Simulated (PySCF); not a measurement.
# CoF₆ (-2): ligand-field states, part 3 of 3

PySCF 2.14.0. Atoms count from 0. The steps go on from the part before.

## 6. Ligand-field states: state-averaged CASSCF (axial bond length × 1.1) in water

What the job is given:

```
{"job": {"kind": "lf", "basis": {"metal": "x2c-TZVPall", "ligand": "x2c-SVPall"}, "nevpt": true, "solvent": "water", "reuse": true}, "charge": -2, "metal": "Co", "open_shell": "d5"}
Co     0.000000     0.000000     0.000000
F      0.000000     0.000000     2.013000
F      0.000000     0.000000    -2.013000
F      1.830000     0.000000     0.000000
F     -1.830000     0.000000     0.000000
F      0.000000     1.830000     0.000000
F     -0.000000    -1.830000     0.000000
```

Level: state-averaged CASSCF of the metal d shell, SC-NEVPT2 on the averaged canonical orbitals, state-interaction spin-orbit coupling.

Standard output:

```text
basis functions 132, electrons 83, active (5e, 5o)
start from the orbitals of the previous structure
stage 1: DIIS on the effective Fock matrix, level shift 0.30
cycle   1  E = -1988.3659031354  dE = -1.988e+03  max|g| = 1.403e+00
cycle   2  E = -1988.5310926997  dE = -1.652e-01  max|g| = 1.440e-01
cycle   3  E = -1988.2545477039  dE =  2.765e-01  max|g| = 4.034e-01
cycle   4  E = -1988.2814827621  dE = -2.694e-02  max|g| = 5.229e-01
cycle   5  E = -1986.9808973851  dE =  1.301e+00  max|g| = 1.407e+00
cycle   6  E = -1986.0452572111  dE =  9.356e-01  max|g| = 1.582e+00
cycle   7  E = -1985.8070659621  dE =  2.382e-01  max|g| = 1.828e+00
cycle   8  E = -1985.8954541123  dE = -8.839e-02  max|g| = 1.873e+00
cycle   9  E = -1985.9812546683  dE = -8.580e-02  max|g| = 1.855e+00
cycle  10  E = -1985.9795995257  dE =  1.655e-03  max|g| = 1.840e+00
cycle  11  E = -1985.8240267214  dE =  1.556e-01  max|g| = 1.870e+00
cycle  12  E = -1985.7812292627  dE =  4.280e-02  max|g| = 1.851e+00
cycle  13  E = -1985.7575162672  dE =  2.371e-02  max|g| = 1.824e+00
cycle  14  E = -1985.5067457686  dE =  2.508e-01  max|g| = 1.922e+00
cycle  15  E = -1986.8503133425  dE = -1.344e+00  max|g| = 1.030e+00
stage 2: quasi-Newton rotations from the point of smallest gradient
cycle  17  E = -1988.5423415497  dE = -1.125e-02  max|g| = 2.263e-02
cycle  18  E = -1988.5427645925  dE = -4.230e-04  max|g| = 3.714e-02
cycle  19  E = -1988.5436637692  dE = -8.992e-04  max|g| = 1.225e-02
cycle  20  E = -1988.5437301614  dE = -6.639e-05  max|g| = 6.298e-03
cycle  21  E = -1988.5437665687  dE = -3.641e-05  max|g| = 6.680e-04
cycle  22  E = -1988.5437679886  dE = -1.420e-06  max|g| = 3.102e-04
cycle  23  E = -1988.5437682942  dE = -3.057e-07  max|g| = 6.198e-05
cycle  24  E = -1988.5437683049  dE = -1.063e-08  max|g| = 2.371e-05
cycle  25  E = -1988.5437683072  dE = -2.380e-09  max|g| = 1.530e-05
cycle  26  E = -1988.5437683074  dE = -1.689e-10  max|g| = 3.107e-06
converged average energy = -1988.5437683074

 mult deg   label        CASSCF/cm-1   NEVPT2/cm-1
   2   1   2B2g                0.0           0.0
   2   2   2Eg               221.2        2380.6
   4   1   4A2g            -8484.2       10258.5
   6   1   6A1g           -24792.1       10581.1
   4   2   4Eg             -6287.6       11656.0
   4   2   4Eg               680.6       19608.1
   2   1   2A2g             5426.7       24112.3
   2   2   2Eg              8223.4       25929.4
   4   1   4B2g             3945.8       26021.3
   2   1   2B1g             8866.0       27857.4
   2   1   2B2g             9488.4       28773.7
   2   2   2Eg             12171.9       30862.0
   2   1   2A1g            13204.3       33328.6
   4   1   4B1g             4025.3       34069.9
   2   1   2B1g            15406.7       34482.0
   4   1   4A1g             4230.9       36301.3
   4   1   4A1g             5856.9       36893.9
   2   2   2Eg             18831.9       37392.7
   4   1   4B2g            12915.1       41710.8
   4   2   4Eg             12063.3       42040.9
   2   2   2Eg             22340.5       43075.0
   4   1   4B1g            12610.4       43174.7
   4   1   4A1g            13568.2       43664.0
   2   1   2A2g            22288.6       44116.0
   2   1   2B2g            26009.3       45481.0
   2   2   2Eg             20540.3       46352.5
   2   1   2A1g            20993.6       47517.0
   2   1   2A1g            17713.5       48429.5
   2   1   2A1g            26858.0       48504.5
   2   1   2B1g            22569.1       50358.9
   4   1   4B1g            26019.1       51178.3
   2   1   2B2g            21866.9       51268.8
   2   1   2A2g            26977.4       52499.4
   2   1   2A1g            28915.4       53245.3
   2   1   2B1g            27562.9       54837.0
   2   2   2Eg             29193.6       55689.1
   2   2   2Eg             31528.5       57134.7
   2   1   2B2g            32012.2       57689.6
   4   1   4A2g            24830.1       57745.4
   4   2   4Eg             23040.5       57895.0
   2   1   2B1g            31286.4       58878.2
   2   1   2A1g            37047.7       59905.4
   2   2   2Eg             34082.7       62466.6
   2   1   2A2g            35121.7       63021.8
   4   2   4Eg             33234.6       64979.6
   2   1   2B1g            41689.3       68452.9
   4   1   4A2g            35412.9       68828.5
   4   1   4B2g            35555.6       69217.2
   2   1   2A2g            40683.2       70074.9
   2   1   2A1g            42528.2       70472.8
   2   2   2Eg             40409.3       71930.6
   2   1   2A1g            53836.0       72002.9
   2   1   2B2g            42420.7       72875.2
   2   2   2Eg             41312.1       74289.0
   2   2   2Eg             44161.1       75166.5
   4   2   4Eg             42453.8       77364.0
   2   1   2B1g            58933.1       77672.3
   2   1   2A2g            45168.4       80424.9
   2   1   2B1g            46187.6       81108.7
   2   1   2A1g            56825.9       82979.6

spin-orbit levels / cm-1
      0.00  x2  2B2g 0.95 2Eg 0.05
   2308.40  x2  2Eg 0.94 2B2g 0.05
   2777.55  x2  2Eg 1.00
   9892.58  x2  4A2g 0.57 6A1g 0.38 4Eg 0.05
  10019.66  x2  4A2g 0.55 6A1g 0.40 4Eg 0.05
  10449.05  x2  6A1g 0.84 4Eg 0.15
  10971.61  x2  6A1g 0.47 4A2g 0.45 4Eg 0.08
  11116.24  x2  6A1g 0.52 4A2g 0.43 4Eg 0.05
  11689.35  x2  4Eg 0.99
  11904.12  x2  4Eg 0.90 6A1g 0.10
  12067.21  x2  4Eg 0.87 6A1g 0.13
  12254.21  x2  4Eg 0.84 6A1g 0.16
  19561.04  x2  4Eg 1.00
  19693.11  x2  4Eg 1.00
  19829.69  x2  4Eg 1.00
  19972.87  x2  4Eg 1.00
  24214.16  x2  2A2g 0.98
  25924.19  x2  2Eg 0.99
  26126.15  x2  4B2g 0.97
  26142.63  x2  4B2g 0.80 2Eg 0.19
  26236.00  x2  2Eg 0.79 4B2g 0.20
  28066.11  x2  2B1g 0.97
  28930.82  x2  2B2g 0.99
  30962.82  x2  2Eg 0.99
  31038.42  x2  2Eg 0.99
  33490.49  x2  2A1g 1.00
  34226.43  x2  4B1g 0.99
  34252.30  x2  4B1g 0.99
  34642.64  x2  2B1g 0.99
  36430.41  x2  4A1g 0.95 2Eg 0.04
```

Run time: 9.8 s. Hardware: 1 thread of Arm Neoverse V1, shared host; peak memory 0.33 GiB.

Warnings kept with the result: strongly covalent, metal-shell active space is small for this complex.

Key values:

```
             quantity     value
spin-orbit constant ζ  529 cm⁻¹
```

Powder susceptibility:

```
T (K)  χT (cm³ K/mol)  μ(eff)
    2           0.569    2.13
   20           0.575    2.14
  100           0.604    2.20
  300           0.676    2.33
```

## 7. Ligand-field states: state-averaged CASSCF (axial bond length × 1.2) in water

Settings changed since step 6:

```diff
@@ -2,4 +2,4 @@
 Co     0.000000     0.000000     0.000000
-F      0.000000     0.000000     2.013000
-F      0.000000     0.000000    -2.013000
+F      0.000000     0.000000     2.196000
+F      0.000000     0.000000    -2.196000
 F      1.830000     0.000000     0.000000
```

Method: state-averaged CASSCF of the metal d shell, SC-NEVPT2 on the averaged canonical orbitals, state-interaction spin-orbit coupling.

Standard output:

```text
basis functions 132, electrons 83, active (5e, 5o)
start from the orbitals of the previous structure
stage 1: DIIS on the effective Fock matrix, level shift 0.30
cycle   1  E = -1988.1541210917  dE = -1.988e+03  max|g| = 1.542e+00
cycle   2  E = -1988.4726760346  dE = -3.186e-01  max|g| = 1.776e-01
cycle   3  E = -1988.3718622180  dE =  1.008e-01  max|g| = 2.055e-01
cycle   4  E = -1987.9428562427  dE =  4.290e-01  max|g| = 5.922e-01
cycle   5  E = -1986.6068229866  dE =  1.336e+00  max|g| = 1.293e+00
cycle   6  E = -1985.1072108386  dE =  1.500e+00  max|g| = 1.941e+00
cycle   7  E = -1984.2520111335  dE =  8.552e-01  max|g| = 2.311e+00
cycle   8  E = -1983.9490778960  dE =  3.029e-01  max|g| = 2.539e+00
cycle   9  E = -1983.8670011617  dE =  8.208e-02  max|g| = 2.607e+00
cycle  10  E = -1983.7829782279  dE =  8.402e-02  max|g| = 2.641e+00
cycle  11  E = -1983.6201736117  dE =  1.628e-01  max|g| = 2.690e+00
cycle  12  E = -1983.4393274356  dE =  1.808e-01  max|g| = 2.732e+00
cycle  13  E = -1983.4359678835  dE =  3.360e-03  max|g| = 2.693e+00
cycle  14  E = -1985.9797180653  dE = -2.544e+00  max|g| = 1.665e+00
cycle  15  E = -1988.0563519744  dE = -2.077e+00  max|g| = 4.422e-01
stage 2: quasi-Newton rotations from the point of smallest gradient
cycle  17  E = -1988.5011599150  dE = -2.848e-02  max|g| = 3.449e-02
cycle  18  E = -1988.5033430022  dE = -2.183e-03  max|g| = 2.261e-02
cycle  19  E = -1988.5036380874  dE = -2.951e-04  max|g| = 2.100e-02
cycle  20  E = -1988.5039634646  dE = -3.254e-04  max|g| = 7.607e-03
cycle  21  E = -1988.5040202053  dE = -5.674e-05  max|g| = 2.148e-03
cycle  22  E = -1988.5040278090  dE = -7.604e-06  max|g| = 5.462e-04
cycle  23  E = -1988.5040286448  dE = -8.358e-07  max|g| = 2.846e-04
cycle  24  E = -1988.5040287973  dE = -1.526e-07  max|g| = 6.690e-05
cycle  25  E = -1988.5040288091  dE = -1.174e-08  max|g| = 3.254e-05
cycle  26  E = -1988.5040288123  dE = -3.183e-09  max|g| = 1.164e-05
cycle  27  E = -1988.5040288126  dE = -3.081e-10  max|g| = 3.189e-06
converged average energy = -1988.5040288126

 mult deg   label        CASSCF/cm-1   NEVPT2/cm-1
   2   1   2B2g                0.0           0.0
   2   2   2Eg                -6.3        4723.3
   4   1   4A2g           -11636.8        8865.3
   4   2   4Eg             -9389.2        9886.4
   6   1   6A1g           -27342.5       10693.2
   4   2   4Eg               170.2       21944.5
   2   1   2A2g             2008.0       22533.8
   2   2   2Eg              6100.5       23819.7
   2   1   2B1g             6143.8       27082.9
   2   1   2B2g             5991.6       27226.7
   4   1   4B1g            -2200.6       29127.3
   2   2   2Eg              9914.6       29883.1
   4   1   4B2g             3655.2       31200.7
   2   1   2A1g             9517.1       32401.3
   4   1   4A1g             1212.6       35793.9
   4   1   4A1g             2845.0       36238.0
   2   2   2Eg             16922.3       37457.7
   2   1   2B1g            14714.6       37650.3
   4   1   4B2g            10955.6       40268.0
   4   2   4Eg              9182.6       41005.5
   4   1   4B1g             9042.9       42769.4
   2   2   2Eg             19678.4       42819.1
   4   1   4A1g            10622.5       43261.4
   2   1   2A1g            17239.6       44915.5
   2   2   2Eg             14894.5       45755.5
   2   1   2A1g            14607.2       47213.4
   2   1   2A2g            18091.0       47362.7
   2   1   2B1g            19814.6       47677.2
   2   1   2A2g            24397.9       47688.8
   2   1   2A1g            22771.4       49181.7
   2   1   2B2g            25089.3       49425.4
   2   1   2B2g            18357.7       50522.2
   2   1   2B1g            21570.2       51543.9
   2   1   2A1g            25636.6       51663.8
   4   1   4B1g            26321.8       54213.6
   2   2   2Eg             28588.2       54261.3
   2   2   2Eg             26333.9       54314.7
   2   1   2B2g            29540.8       56159.3
   4   2   4Eg             18581.5       57125.0
   4   1   4A2g            22178.6       57352.2
   2   1   2B1g            27672.7       57668.7
   2   1   2A1g            34051.1       58105.3
   4   2   4Eg             29205.3       62070.3
   4   1   4B2g            28954.6       63701.1
   2   2   2Eg             32353.9       65120.3
   2   1   2A2g            33413.2       65489.1
   2   1   2A2g            36680.4       67263.7
   4   1   4A2g            32784.9       68867.5
   2   2   2Eg             35352.5       68928.3
   2   1   2B2g            38569.2       69441.6
   2   1   2A1g            49855.4       70101.8
   2   2   2Eg             36546.3       71471.0
   2   1   2A1g            40381.6       72575.2
   2   1   2B1g            40469.8       72589.3
   2   2   2Eg             41461.2       72986.4
   2   1   2B1g            41516.9       76443.4
   4   2   4Eg             40384.3       77527.9
   2   2   2Eg             53238.6       79330.5
   2   1   2A1g            53678.9       79494.5
   2   1   2A2g            42485.1       79629.4

spin-orbit levels / cm-1
      0.00  x2  2B2g 0.98
   4589.84  x2  2Eg 0.97
   4972.16  x2  2Eg 0.99
   8708.71  x2  4A2g 0.81 4Eg 0.10 6A1g 0.09
   8860.25  x2  4A2g 0.86 6A1g 0.07 4Eg 0.05
   9807.61  x2  4Eg 0.97
   9877.95  x2  4Eg 0.72 6A1g 0.27
   9947.54  x2  4Eg 0.87 4A2g 0.11
   9980.24  x2  4Eg 0.81 6A1g 0.10 4A2g 0.09
  11014.65  x2  6A1g 0.89 4Eg 0.06 4A2g 0.05
  11049.82  x2  6A1g 0.83 4Eg 0.14
  11123.07  x2  6A1g 0.72 4Eg 0.27
  21806.31  x2  4Eg 1.00
  21912.06  x2  4Eg 0.96 2Eg 0.03
  22070.46  x2  4Eg 0.96 2Eg 0.03
  22286.15  x2  4Eg 1.00
  22582.41  x2  2A2g 0.96
  23774.38  x2  2Eg 0.96 4Eg 0.03
  24154.51  x2  2Eg 0.94
  27157.49  x2  2B1g 0.98
  27311.81  x2  2B2g 0.97
  29200.49  x2  4B1g 0.92 2Eg 0.07
  29271.14  x2  4B1g 0.96
  29969.12  x2  2Eg 0.92 4B1g 0.07
  30009.42  x2  2Eg 0.97
  31274.67  x2  4B2g 0.99
  31329.10  x2  4B2g 0.99
  32509.95  x2  2A1g 0.99
  35898.09  x2  4A1g 0.98
  35907.13  x2  4A1g 0.99
```

Wall time 9.8 s (1 thread of Arm Neoverse V1, shared host); peak memory 0.34 GiB.

Warnings kept with the result: strongly covalent, metal-shell active space is small for this complex.

Key values:

```
             quantity     value
spin-orbit constant ζ  524 cm⁻¹
```

Powder susceptibility:

```
T (K)  χT (cm³ K/mol)  μ(eff)
    2           0.494    1.99
   20           0.499    2.00
  100           0.521    2.04
  300           0.577    2.15
```

## 8. Ligand field across the series

From the NEVPT2 states (cm⁻¹; the spread is that of the fitted one-electron ligand-field levels):

```
step                   setting  ground state     next state  orbital spread  Racah B    ζ  μ(eff), 300 K
   2                  as given          2T2g  6A1g at 10035           23098     1044  533           2.62
   3   axial bond length × 0.9           2Eg   2B2g at 3879           31450     1073  534           2.70
   4  axial bond length × 0.95           2Eg   2B2g at 1658           26986     1057  534           2.63
   5  axial bond length × 1.05          2B2g    2Eg at 1289           24234     1049  531           2.49
   6   axial bond length × 1.1          2B2g    2Eg at 2381           25056     1038  529           2.33
   7   axial bond length × 1.2          2B2g    2Eg at 4723           26154     1001  524           2.15
```

## 9. Results

This closing draws on all 3 parts.

```
                                                                 quantity       value
           spin-orbit constant ζ (step 2, state-averaged CASSCF in water)    533 cm⁻¹
        ground multiplicity, μ(eff) at 300 K (step 2, 6 donors at 1.83 Å)  2, 2.62 μB
ground multiplicity, μ(eff) at 300 K (step 3, 6 donors at 1.65 to 1.83 Å)  2, 2.70 μB
ground multiplicity, μ(eff) at 300 K (step 4, 6 donors at 1.74 to 1.83 Å)  2, 2.63 μB
ground multiplicity, μ(eff) at 300 K (step 5, 6 donors at 1.83 to 1.92 Å)  2, 2.49 μB
ground multiplicity, μ(eff) at 300 K (step 6, 6 donors at 1.83 to 2.01 Å)  2, 2.33 μB
ground multiplicity, μ(eff) at 300 K (step 7, 6 donors at 1.83 to 2.20 Å)  2, 2.15 μB
```

In words: In step 2 the ground spin is not settled: NEVPT2 puts multiplicity 2 lowest, 10035 cm⁻¹ below multiplicity 6, and CASSCF favours 6. In step 2, χT goes from 0.50 at 2 K to 0.86 cm³ K/mol at 300 K, as higher levels fill or mix in. In step 3 the ground spin is not settled: NEVPT2 puts multiplicity 2 lowest, 10251 cm⁻¹ below multiplicity 4, and CASSCF favours 6. In step 4 the ground spin is not settled: NEVPT2 puts multiplicity 2 lowest, 11038 cm⁻¹ below multiplicity 6, and CASSCF favours 6. In step 5 the ground spin is not settled: NEVPT2 puts multiplicity 2 lowest, 10408 cm⁻¹ below multiplicity 6, and CASSCF favours 6. In step 6 the ground spin is not settled: NEVPT2 puts multiplicity 2 lowest, 10258 cm⁻¹ below multiplicity 4, and CASSCF favours 6. In step 7 the ground spin is not settled: NEVPT2 puts multiplicity 2 lowest, 8865 cm⁻¹ below multiplicity 4, and CASSCF favours 6. The spread of the ligand-field levels runs from 23098 cm⁻¹ (as given) to 31450 cm⁻¹ (axial bond length × 0.9); μ(eff) at 300 K: 2.15 to 2.70 μB. The bonding is strongly covalent, and an active space of the metal's shell alone is small for it, so these values are rough.
